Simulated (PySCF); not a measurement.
**CH₇BGaN: NMR shifts at several levels of theory**

How much do the NMR shifts of CH₇BGaN (`B[N](C)[GaH2]`) depend on the level of theory, and what does each level cost?

The runs use PySCF 2.14.0, with density-fitted response routines of our own; the level of theory stands in each step. All values are computed, except where a source is named. Atoms are numbered from 0 throughout.

1 further run of the same task is left out (for a known fault of the program).

**1. The molecule as given**

11 atoms, charge 0, multiplicity 1; geometry from: GFN2-xTB. The atoms were then displaced at random by about 0.01 Å, so the start is not that level's minimum.

Bonds of the start (Å): B0–N1 1.38, N1–C2 1.47, N1–Ga3 1.92, B0–H4 1.20, B0–H5 1.17, C2–H6 1.11, C2–H7 1.07, C2–H8 1.08, Ga3–H9 1.54, Ga3–H10 1.56.

**2. Relaxing the molecule at PBE0-D3(BJ)/def2-SVP**

The job: settings as JSON, then the geometry in Å.

```
{"job": {"xc": "PBE0", "basis": "def2-SVP", "d3": "d3bj", "grid": 1, "shake": 0.01, "kind": "geom"}, "charge": 0, "multiplicity": 1}
B     -0.484500     0.601560     1.389530
N     -0.086650     0.077390     0.173710
C     -1.023640    -0.316820    -0.892780
Ga     1.779120    -0.190410    -0.199540
H     -1.646120     0.789830     1.602600
H      0.337400     0.911170     2.158060
H     -0.422720    -0.712820    -1.740420
H     -1.672420    -1.087210    -0.542850
H     -1.596220     0.542680    -1.209740
H      2.844610     0.176990     0.854780
H      2.009250    -0.818190    -1.609020
```

Command:

```
> OMP_NUM_THREADS=1 python probes_run.py task.json out
```

One launch serves the whole session: the jobs run in the order shown.

What it wrote:

```text
step   0  E = -2046.04655017  max force = 0.036840
step   1  E = -2046.05124285  max force = 0.012385
step   2  E = -2046.05182851  max force = 0.002644
step   3  E = -2046.05188592  max force = 0.001021
step   4  E = -2046.05191067  max force = 0.000718
step   5  E = -2046.05192140  max force = 0.000487
step   6  E = -2046.05192566  max force = 0.000173
optimisation converged
```

It took 52 s on 1 thread of Arm Neoverse N1, shared host; peak memory 0.45 GiB.

Along the way:

```
step  energy from step 0 (eV)  largest force component (eV/Å)
   0                   0.0000                          1.8944
   1                  -0.1277                          0.6369
   2                  -0.1436                          0.1360
   3                  -0.1452                          0.0525
   4                  -0.1459                          0.0369
   5                  -0.1462                          0.0250
   6                  -0.1463                          0.0089
```

Close pairs (by a distance rule), those that changed most:

```
  bond  before (Å)  after (Å)  change (Å)
N1–Ga3       1.921      1.865      -0.057
 B0–H5       1.167      1.212      +0.045
 C2–H7       1.066      1.102      +0.036
 B0–N1       1.382      1.405      +0.022
 C2–H8       1.080      1.102      +0.021
 B0–H4       1.196      1.215      +0.019
 N1–C2       1.473      1.458      -0.016
Ga3–H9       1.543      1.558      +0.014
```

The end geometry stands in the next job.

```
                         at the end point                value
rotational constants (GHz, main isotopes)  9.089, 3.124, 2.359
                        dipole moment (D)                 1.66
```

**3. NMR shieldings: PBE0/pcSseg-2**

The job: settings as JSON, then the geometry in Å.

```
{"job": {"kind": "nmr", "xc": "PBE0", "basis": "pcSseg-2", "pop": false}, "charge": 0, "multiplicity": 1}
B     -0.431316     0.661490     1.325096
N     -0.040504     0.062304     0.116387
C     -1.029093    -0.278086    -0.899182
Ga     1.767801    -0.302269    -0.156350
H     -1.602517     0.907406     1.532486
H      0.411939     0.929179     2.153739
H     -0.550972    -0.674738    -1.808161
H     -1.733192    -1.043515    -0.534605
H     -1.621192     0.603545    -1.191848
H      2.766596     0.104951     0.967228
H      2.098242    -0.995094    -1.523942
```

Level: GIAO PBE0/pcSseg-2 NMR shielding, non-relativistic, gas phase.

What it wrote:

```text
coarse grid: 40200 points
cycle   1  E = -2046.3738333257  dE = -4.755e-01  |g| = 1.135e+00  |ddm| = 2.142e+00
cycle   2  E = -2046.2445613258  dE =  1.293e-01  |g| = 1.586e+00  |ddm| = 8.594e-01
cycle   3  E = -2046.4606679962  dE = -2.161e-01  |g| = 1.642e-01  |ddm| = 5.685e-01
cycle   4  E = -2046.4637465546  dE = -3.079e-03  |g| = 1.073e-01  |ddm| = 1.198e-01
cycle   5  E = -2046.4659347571  dE = -2.188e-03  |g| = 8.133e-03  |ddm| = 5.042e-02
cycle   6  E = -2046.4659468859  dE = -1.213e-05  |g| = 2.247e-03  |ddm| = 7.193e-03
cycle   7  E = -2046.4659482802  dE = -1.394e-06  |g| = 5.510e-04  |ddm| = 2.239e-03
final grid: 84304 points
cycle   8  E = -2046.4659745149  dE = -3.372e-08  |g| = 5.333e-04  |ddm| = 1.715e-03
cycle   9  E = -2046.4659744867  dE =  2.823e-08  |g| = 6.308e-04  |ddm| = 8.061e-04
cycle  10  E = -2046.4659745832  dE = -9.651e-08  |g| = 1.334e-04  |ddm| = 4.397e-04
cycle  11  E = -2046.4659745869  dE = -3.699e-09  |g| = 1.278e-05  |ddm| = 6.779e-05
cycle  12  E = -2046.4659745869  dE = -2.547e-11  |g| = 3.063e-06  |ddm| = 8.848e-06
converged SCF energy = -2046.4659745869

GIAO shielding tensors (ppm)
atom      isotropic    diamagn.    paramagn.     s11        s22        s33       span
  0 B       49.964     194.514    -144.550     16.919     28.013    104.960     88.041
  1 N       67.037     319.102    -252.064   -112.358     57.930    255.540    367.898
  2 C      140.815     239.326     -98.511    115.038    124.387    183.021     67.983
  3 Ga    1266.408    2639.911   -1373.503   1159.613   1258.431   1381.178    221.565
  4 H       25.614      29.633      -4.019     23.528     25.746     27.567      4.039
  5 H       25.880      30.235      -4.355     23.480     24.977     29.184      5.704
  6 H       27.983      29.415      -1.432     23.477     28.106     32.365      8.888
  7 H       27.930      28.702      -0.772     24.350     25.949     33.490      9.140
  8 H       27.921      28.730      -0.809     24.376     26.111     33.277      8.902
  9 H       25.621      28.515      -2.894     20.500     20.506     35.856     15.355
 10 H       25.455      28.484      -3.030     20.561     20.726     35.077     14.516
```

Run time: 60 s. Hardware: 1 thread of Arm Neoverse N1, shared host; peak memory 1.1 GiB.

Shifts follow as δ = σ(reference) − σ, with reference shieldings (ppm) from runs at the same level and on the same kind of geometry: ¹H TMS 31.25, ¹³C TMS 184.1, ¹⁵N NH3 261.7, ¹¹B BF3·OEt2 99.1, ⁷¹Ga GaH4- 1718. The references are single molecules in the gas phase, so shifts against H2O, NH3, PH3, H3PO4 or CFCl3 are not on the usual liquid scales and can be off by tens of ppm. Shifts against hydride references such as AlH4− lie on their own scale. Atoms listed in one row are averaged.

```
     atoms                              environment  σ (ppm)  δ (ppm)
        C2                methyl carbon bonded to N    140.8     43.3
   H9, H10             hydrogen on a Ga bonded to N    25.54     5.71
    H4, H5          hydrogen on a boron bonded to N    25.75     5.50
H6, H7, H8  hydrogen on a methyl carbon bonded to N    27.94     3.30
        B0                   boron bonded to N, 2 H     50.0     49.1
        N1              nitrogen bonded to C, B, Ga     67.0    194.7
       Ga3                      Ga bonded to N, 2 H     1266      451
```

**4. NMR shieldings: mPW1PW91/pcSseg-2**

The job, as its differences from that of step 3:

```diff
@@ -1,2 +1,2 @@
-{"job": {"kind": "nmr", "xc": "PBE0", "basis": "pcSseg-2", "pop": false}, "charge": 0, "multiplicity": 1}
+{"job": {"kind": "nmr", "xc": "mPW1PW91", "basis": "pcSseg-2", "pop": false}, "charge": 0, "multiplicity": 1}
 B     -0.431316     0.661490     1.325096
```

Level: GIAO mPW1PW91/pcSseg-2 NMR shielding, non-relativistic, gas phase.

What it wrote:

```text
coarse grid: 40200 points
cycle   1  E = -2046.9137834406  dE = -4.742e-01  |g| = 1.121e+00  |ddm| = 2.132e+00
cycle   2  E = -2046.7821949539  dE =  1.316e-01  |g| = 1.574e+00  |ddm| = 8.614e-01
cycle   3  E = -2046.9998242603  dE = -2.176e-01  |g| = 1.658e-01  |ddm| = 5.725e-01
cycle   4  E = -2047.0031105211  dE = -3.286e-03  |g| = 1.070e-01  |ddm| = 1.206e-01
cycle   5  E = -2047.0052514299  dE = -2.141e-03  |g| = 8.141e-03  |ddm| = 4.977e-02
cycle   6  E = -2047.0052634015  dE = -1.197e-05  |g| = 2.269e-03  |ddm| = 7.167e-03
cycle   7  E = -2047.0052648203  dE = -1.419e-06  |g| = 5.531e-04  |ddm| = 2.243e-03
final grid: 84304 points
cycle   8  E = -2047.0052748164  dE = -3.752e-08  |g| = 5.366e-04  |ddm| = 1.798e-03
cycle   9  E = -2047.0052747935  dE =  2.300e-08  |g| = 6.171e-04  |ddm| = 7.977e-04
cycle  10  E = -2047.0052748857  dE = -9.226e-08  |g| = 1.243e-04  |ddm| = 4.307e-04
cycle  11  E = -2047.0052748889  dE = -3.229e-09  |g| = 1.366e-05  |ddm| = 6.374e-05
cycle  12  E = -2047.0052748890  dE = -4.638e-11  |g| = 3.280e-06  |ddm| = 9.345e-06
converged SCF energy = -2047.0052748890

GIAO shielding tensors (ppm)
atom      isotropic    diamagn.    paramagn.     s11        s22        s33       span
  0 B       50.223     194.905    -144.682     17.178     28.659    104.832     87.654
  1 N       67.273     318.701    -251.428   -111.375     58.431    254.763    366.138
  2 C      140.204     239.823     -99.619    114.690    123.851    182.071     67.381
  3 Ga    1263.566    2640.530   -1376.964   1158.180   1256.828   1375.689    217.508
  4 H       25.707      29.724      -4.018     23.632     25.816     27.672      4.040
  5 H       25.966      30.293      -4.327     23.575     25.051     29.271      5.696
  6 H       28.052      29.481      -1.430     23.551     28.166     32.437      8.886
  7 H       27.994      28.748      -0.754     24.422     26.014     33.546      9.125
  8 H       27.985      28.781      -0.796     24.444     26.175     33.337      8.893
  9 H       25.678      28.588      -2.910     20.555     20.567     35.911     15.357
 10 H       25.519      28.561      -3.042     20.624     20.791     35.142     14.519
```

Wall time 59 s (1 thread of Arm Neoverse N1, shared host); peak memory 1.1 GiB.

This run: δ C2 43.3, B0 48.9, N1 193.2, Ga3 447, H9 5.69, H4 5.46 ppm (means over like atoms).

**5. Nuclear shieldings: WP04/pcSseg-2**

The job, as its differences from that of step 4:

```diff
@@ -1,2 +1,2 @@
-{"job": {"kind": "nmr", "xc": "mPW1PW91", "basis": "pcSseg-2", "pop": false}, "charge": 0, "multiplicity": 1}
+{"job": {"kind": "nmr", "xc": "WP04", "basis": "pcSseg-2", "pop": false}, "charge": 0, "multiplicity": 1}
 B     -0.431316     0.661490     1.325096
```

Method: GIAO WP04/pcSseg-2 NMR shielding, non-relativistic, gas phase.

What it wrote:

```text
coarse grid: 40200 points
cycle   1  E = -2060.6318010322  dE = -5.052e-01  |g| = 7.378e-01  |ddm| = 2.073e+00
cycle   2  E = -2060.2482925890  dE =  3.835e-01  |g| = 1.415e+00  |ddm| = 1.179e+00
cycle   3  E = -2060.7274413659  dE = -4.791e-01  |g| = 2.049e-01  |ddm| = 9.016e-01
cycle   4  E = -2060.7356561245  dE = -8.215e-03  |g| = 8.086e-02  |ddm| = 1.447e-01
cycle   5  E = -2060.7370526302  dE = -1.397e-03  |g| = 2.525e-02  |ddm| = 6.071e-02
cycle   6  E = -2060.7371185617  dE = -6.593e-05  |g| = 8.238e-03  |ddm| = 1.023e-02
cycle   7  E = -2060.7371279093  dE = -9.348e-06  |g| = 1.566e-03  |ddm| = 4.711e-03
final grid: 84304 points
cycle   8  E = -2060.7371504886  dE =  1.005e-07  |g| = 2.373e-03  |ddm| = 3.051e-03
cycle   9  E = -2060.7371498754  dE =  6.132e-07  |g| = 3.762e-03  |ddm| = 1.998e-03
cycle  10  E = -2060.7371510020  dE = -1.127e-06  |g| = 1.816e-04  |ddm| = 1.133e-03
cycle  11  E = -2060.7371510081  dE = -6.109e-09  |g| = 6.183e-05  |ddm| = 1.182e-04
cycle  12  E = -2060.7371510089  dE = -7.672e-10  |g| = 1.555e-05  |ddm| = 3.557e-05
converged SCF energy = -2060.7371510089

GIAO shielding tensors (ppm)
atom      isotropic    diamagn.    paramagn.     s11        s22        s33       span
  0 B       46.663     193.946    -147.284     12.590     28.294     99.104     86.513
  1 N       68.916     317.666    -248.750    -94.001     66.099    234.650    328.652
  2 C      128.795     239.245    -110.450    105.053    112.471    168.860     63.807
  3 Ga    1301.458    2645.634   -1344.176   1210.809   1285.732   1407.833    197.024
  4 H       26.779      30.541      -3.763     24.716     26.725     28.896      4.180
  5 H       26.998      30.958      -3.961     24.662     26.079     30.252      5.590
  6 H       28.643      30.002      -1.358     24.386     28.628     32.915      8.529
  7 H       28.514      29.360      -0.846     25.097     26.557     33.887      8.790
  8 H       28.499      29.371      -0.871     25.099     26.703     33.697      8.598
  9 H       26.710      29.278      -2.568     21.604     21.689     36.839     15.235
 10 H       26.620      29.314      -2.694     21.693     22.008     36.159     14.466
```

Run time: 58 s. Hardware: 1 thread of Arm Neoverse N1, shared host; peak memory 1.1 GiB.

Key values: δ C2 43.3, B0 47.5, N1 175.8, Ga3 365, H9 4.95, H4 4.72 ppm (means over like atoms).

**6. Shielding tensors: B97-2/pcSseg-2**

The job, as its differences from that of step 5:

```diff
@@ -1,2 +1,2 @@
-{"job": {"kind": "nmr", "xc": "WP04", "basis": "pcSseg-2", "pop": false}, "charge": 0, "multiplicity": 1}
+{"job": {"kind": "nmr", "xc": "B97-2", "basis": "pcSseg-2", "pop": false}, "charge": 0, "multiplicity": 1}
 B     -0.431316     0.661490     1.325096
```

Method: GIAO B97-2/pcSseg-2 NMR shielding, non-relativistic, gas phase.

What it wrote:

```text
coarse grid: 40200 points
cycle   1  E = -2047.2499034583  dE = -4.954e-01  |g| = 9.848e-01  |ddm| = 2.134e+00
cycle   2  E = -2047.1194914398  dE =  1.304e-01  |g| = 1.411e+00  |ddm| = 8.389e-01
cycle   3  E = -2047.3214184396  dE = -2.019e-01  |g| = 1.827e-01  |ddm| = 5.799e-01
cycle   4  E = -2047.3260974940  dE = -4.679e-03  |g| = 1.102e-01  |ddm| = 1.315e-01
cycle   5  E = -2047.3282788227  dE = -2.181e-03  |g| = 9.196e-03  |ddm| = 5.088e-02
cycle   6  E = -2047.3282933394  dE = -1.452e-05  |g| = 2.707e-03  |ddm| = 7.829e-03
cycle   7  E = -2047.3282953374  dE = -1.998e-06  |g| = 6.332e-04  |ddm| = 2.611e-03
final grid: 84304 points
cycle   8  E = -2047.3283073131  dE = -3.731e-08  |g| = 7.137e-04  |ddm| = 2.076e-03
cycle   9  E = -2047.3283072528  dE =  6.026e-08  |g| = 8.896e-04  |ddm| = 1.001e-03
cycle  10  E = -2047.3283074230  dE = -1.702e-07  |g| = 1.636e-04  |ddm| = 5.607e-04
cycle  11  E = -2047.3283074288  dE = -5.759e-09  |g| = 1.825e-05  |ddm| = 8.593e-05
cycle  12  E = -2047.3283074288  dE = -5.321e-11  |g| = 5.237e-06  |ddm| = 1.241e-05
converged SCF energy = -2047.3283074288

GIAO shielding tensors (ppm)
atom      isotropic    diamagn.    paramagn.     s11        s22        s33       span
  0 B       53.185     195.003    -141.817     21.237     33.128    105.191     83.953
  1 N       71.819     319.572    -247.753   -100.684     63.504    252.638    353.321
  2 C      140.346     239.974     -99.628    115.317    124.044    181.676     66.358
  3 Ga    1278.076    2641.240   -1363.164   1178.198   1266.687   1389.342    211.144
  4 H       25.862      29.821      -3.958     23.857     25.945     27.786      3.928
  5 H       26.126      30.396      -4.271     23.814     25.186     29.377      5.563
  6 H       28.122      29.548      -1.426     23.658     28.207     32.501      8.843
  7 H       28.068      28.810      -0.742     24.502     26.088     33.615      9.113
  8 H       28.060      28.833      -0.772     24.529     26.250     33.403      8.874
  9 H       25.817      28.721      -2.904     20.710     20.723     36.018     15.308
 10 H       25.655      28.706      -3.051     20.768     20.945     35.251     14.482
```

Wall time 59 s (1 thread of Arm Neoverse N1, shared host); peak memory 1.1 GiB.

Key values: δ C2 43.1, B0 46.9, N1 187.8, Ga3 435, H9 5.62, H4 5.36 ppm (means over like atoms).

**7. Shielding tensors: BHandHLYP/pcSseg-2**

The job, as its differences from that of step 6:

```diff
@@ -1,2 +1,2 @@
-{"job": {"kind": "nmr", "xc": "B97-2", "basis": "pcSseg-2", "pop": false}, "charge": 0, "multiplicity": 1}
+{"job": {"kind": "nmr", "xc": "BHandHLYP", "basis": "pcSseg-2", "pop": false}, "charge": 0, "multiplicity": 1}
 B     -0.431316     0.661490     1.325096
```

Method: GIAO BHandHLYP/pcSseg-2 NMR shielding, non-relativistic, gas phase.

What it wrote:

```text
coarse grid: 40200 points
cycle   1  E = -2046.7081624664  dE = -4.505e-01  |g| = 9.107e-01  |ddm| = 2.096e+00
cycle   2  E = -2046.6872170814  dE =  2.095e-02  |g| = 1.044e+00  |ddm| = 6.178e-01
cycle   3  E = -2046.7721847994  dE = -8.497e-02  |g| = 8.083e-02  |ddm| = 3.199e-01
cycle   4  E = -2046.7728911598  dE = -7.064e-04  |g| = 3.645e-02  |ddm| = 5.184e-02
cycle   5  E = -2046.7731484113  dE = -2.573e-04  |g| = 7.361e-03  |ddm| = 2.020e-02
cycle   6  E = -2046.7731589894  dE = -1.058e-05  |g| = 1.924e-03  |ddm| = 6.291e-03
cycle   7  E = -2046.7731600083  dE = -1.019e-06  |g| = 2.173e-04  |ddm| = 1.888e-03
final grid: 84304 points
cycle   8  E = -2046.7731704476  dE = -2.308e-08  |g| = 1.928e-04  |ddm| = 8.727e-04
cycle   9  E = -2046.7731704488  dE = -1.131e-09  |g| = 2.118e-04  |ddm| = 2.000e-04
cycle  10  E = -2046.7731704530  dE = -4.269e-09  |g| = 2.120e-05  |ddm| = 7.296e-05
cycle  11  E = -2046.7731704531  dE = -8.095e-11  |g| = 6.693e-06  |ddm| = 1.453e-05
converged SCF energy = -2046.7731704531

GIAO shielding tensors (ppm)
atom      isotropic    diamagn.    paramagn.     s11        s22        s33       span
  0 B       53.743     192.657    -138.914     19.807     34.976    106.446     86.639
  1 N       76.554     321.177    -244.623   -101.937     68.969    262.628    364.565
  2 C      142.435     235.637     -93.202    117.803    127.009    182.493     64.690
  3 Ga    1329.011    2639.067   -1310.056   1236.316   1312.005   1438.711    202.394
  4 H       26.061      29.749      -3.687     24.139     25.935     28.109      3.970
  5 H       26.347      30.363      -4.016     24.106     25.216     29.720      5.613
  6 H       28.291      29.442      -1.151     23.731     28.406     32.735      9.004
  7 H       28.200      28.767      -0.567     24.493     26.203     33.905      9.412
  8 H       28.186      28.797      -0.612     24.515     26.352     33.690      9.176
  9 H       26.111      28.618      -2.507     20.838     21.065     36.430     15.591
 10 H       25.976      28.607      -2.631     20.954     21.329     35.647     14.693
```

Wall time 56 s (1 thread of Arm Neoverse N1, shared host); peak memory 1.1 GiB.

Key values: δ C2 41.8, B0 49.8, N1 183.2, Ga3 417, H9 5.41, H4 5.24 ppm (means over like atoms).

**8. NMR shieldings: CAM-B3LYP/pcSseg-2**

The job, as its differences from that of step 7:

```diff
@@ -1,2 +1,2 @@
-{"job": {"kind": "nmr", "xc": "BHandHLYP", "basis": "pcSseg-2", "pop": false}, "charge": 0, "multiplicity": 1}
+{"job": {"kind": "nmr", "xc": "CAM-B3LYP", "basis": "pcSseg-2", "pop": false}, "charge": 0, "multiplicity": 1}
 B     -0.431316     0.661490     1.325096
```

Method: GIAO CAM-B3LYP/pcSseg-2 NMR shielding, non-relativistic, gas phase.

What it wrote:

```text
coarse grid: 40200 points
cycle   1  E = -2046.8476813863  dE = -4.283e-01  |g| = 1.134e+00  |ddm| = 2.103e+00
cycle   2  E = -2046.7796379770  dE =  6.804e-02  |g| = 1.456e+00  |ddm| = 7.303e-01
cycle   3  E = -2046.9364177674  dE = -1.568e-01  |g| = 9.281e-02  |ddm| = 4.175e-01
cycle   4  E = -2046.9372648212  dE = -8.471e-04  |g| = 4.191e-02  |ddm| = 5.490e-02
cycle   5  E = -2046.9375864186  dE = -3.216e-04  |g| = 7.650e-03  |ddm| = 2.157e-02
cycle   6  E = -2046.9375990821  dE = -1.266e-05  |g| = 2.292e-03  |ddm| = 7.494e-03
cycle   7  E = -2046.9376005382  dE = -1.456e-06  |g| = 2.962e-04  |ddm| = 2.349e-03
final grid: 84304 points
cycle   8  E = -2046.9376124283  dE = -3.275e-08  |g| = 2.692e-04  |ddm| = 9.048e-04
cycle   9  E = -2046.9376124286  dE = -3.083e-10  |g| = 3.354e-04  |ddm| = 2.694e-04
cycle  10  E = -2046.9376124381  dE = -9.484e-09  |g| = 3.587e-05  |ddm| = 1.057e-04
cycle  11  E = -2046.9376124383  dE = -2.474e-10  |g| = 8.071e-06  |ddm| = 2.606e-05
converged SCF energy = -2046.9376124383

GIAO shielding tensors (ppm)
atom      isotropic    diamagn.    paramagn.     s11        s22        s33       span
  0 B       47.160     192.260    -145.100     12.815     24.443    104.222     91.407
  1 N       66.514     318.123    -251.609   -115.802     57.971    257.372    373.174
  2 C      139.868     235.102     -95.233    113.508    123.867    182.231     68.724
  3 Ga    1231.674    2639.186   -1407.512   1109.361   1245.365   1340.295    230.934
  4 H       25.767      29.649      -3.882     23.674     25.835     27.792      4.118
  5 H       26.060      30.254      -4.193     23.658     25.103     29.420      5.762
  6 H       28.074      29.337      -1.264     23.618     28.209     32.393      8.775
  7 H       28.015      28.719      -0.705     24.422     26.070     33.552      9.130
  8 H       28.002      28.765      -0.762     24.442     26.232     33.333      8.891
  9 H       25.718      28.305      -2.587     20.584     20.654     35.917     15.333
 10 H       25.570      28.280      -2.710     20.698     20.880     35.132     14.434
```

It took 74 s on 1 thread of Arm Neoverse N1, shared host; peak memory 1.2 GiB.

Key values: δ C2 42.7, B0 50.7, N1 195.3, Ga3 474, H9 5.69, H4 5.42 ppm (means over like atoms).

(Part 1 of 2 ends here.)
